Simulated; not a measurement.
# Cr3C: one candidate structure, part 4 of 4

Where does Cr3C go from the start given, Ni3Sn (D0_19) type (P6_3/mmc, No. 194)?

DFT PBE, scalar-relativistic, plane waves, PAW. The steps go on from the part before.

## 5. Variant: hubbard.sites [{species: Cr, l: d, u_eff: 2.0}], hubbard.double_counting fll

The input, input.yaml:

```yaml
crystal:
  lattice:
    - [4.698066772, 0.0, 0.0]
    - [-2.349033386, 4.0686451732, 0.0]
    - [0.0, 0.0, 4.0487045914]
  atoms:
    - { symbol: Cr, position: [0.8306399345, 0.661279869, 0.25] }
    - { symbol: Cr, position: [0.1693600655, 0.8306399345, 0.75] }
    - { symbol: Cr, position: [0.338720131, 0.1693600655, 0.25] }
    - { symbol: Cr, position: [0.1693600655, 0.338720131, 0.75] }
    - { symbol: Cr, position: [0.8306399345, 0.1693600655, 0.25] }
    - { symbol: Cr, position: [0.661279869, 0.8306399345, 0.75] }
    - { symbol: C, position: [0.3333333333, 0.6666666667, 0.25] }
    - { symbol: C, position: [0.6666666667, 0.3333333333, 0.75] }
basis:
  ecutwfc: 420
kpoints:
  mp_grid: { grid: [12, 12, 10] }
hamiltonian:
  xc: pbe
  hubbard: { sites: [{ species: Cr, l: d, u_eff: 2.0 }], double_counting: fll }
scf:
  occupations: { method: gaussian, width: 0.1 }
output:
  forces: true
  eigenvalues: true
  stress: true
```

Launch:

```console
$ dft run input.yaml --threads 1 --pin off --max-ram 2560MiB --backend cpu --events-out ev --progress --plain --runs-dir out
```

Log, shortened:

```text
Warning: RAYON_NUM_THREADS=1 ignored (pool sized by the plan → 1); use --threads N
Cr: projections on atomic orbitals take those of the free atom [Ne] 3s2 3p6 3d5 4s1, of charge +0.00 (hamiltonian.pseudopotentials.projection_atoms); the dataset's partial waves leave at most 7.0e-7 of an orbital's norm unspanned inside its sphere
[...]
  atom   5  Cr     0.35593354    -0.20549833     0.00000000
  atom   6  Cr     0.35593354     0.20549833    -0.00000000
  atom   7  C      0.00000000    -0.00000000    -0.00000000
  atom   8  C      0.00000000     0.00000000     0.00000000
[...]
--- Stress (GPa, compression-positive) ---
        4.510799      -0.000000       0.000000
        0.000000       4.510799       0.000000
        0.000000       0.000000      -3.014390
  P = ⅓ Tr σ = 2.0024 GPa (20.024 kbar)
--- Band table (eV; the first three rows and the last of 114) ---
[...]
Occupation matrices written to <dir>
```

Run time: 25 s. Hardware: 1 thread of Intel Xeon 6975P-C (Granite Rapids), shared host; peak memory 1 GiB.

```csv
run,ending,energy change,pressure (GPa),gap (eV),force (eV/Å),cycles,time
step 4,converged,0,0.0,0.00,0.00,-,97 s
variant,converged,+1.75 eV/atom (U changed: no physical gain or loss),2.0,0.00,0.41,9,25 s
```

Changing the Hubbard U moves the energy by +1.75 eV/atom, and the pressure goes from 0.0 to 2.0 GPa and the largest force goes from 0.00 to 0.41 eV/Å. The U term adds an energy of its own, so the shift says nothing about which run is better.

## 6. Results

This closing draws on all 4 parts. Changes of volume or cell count from the first structure of part 1.

Formation energies count from the elements, computed with the same settings in runs not shown here.

```
                          quantity                                                                       value
                              cell  a = 4.698 Å, b = 4.698 Å, c = 4.049 Å, α = 90.00°, β = 90.00°, γ = 120.00°
                       space group                                                          P6_3/mmc (No. 194)
                            volume                                                                9.67 Å³/atom
                   gap on the mesh                                                                none (metal)
formation energy from the elements                                                              +0.549 eV/atom
```

What this shows: The space group stayed P6_3/mmc, and from the first guess the volume went from 9.65 to 9.67 Å³/atom. The formation energy of +0.55 eV/atom is positive, so the elements lie lower than this structure; another structure of the compound can lie lower. A spin-polarised run here lost its starting moments, which speaks against magnetism, though one start doesn't rule it out.
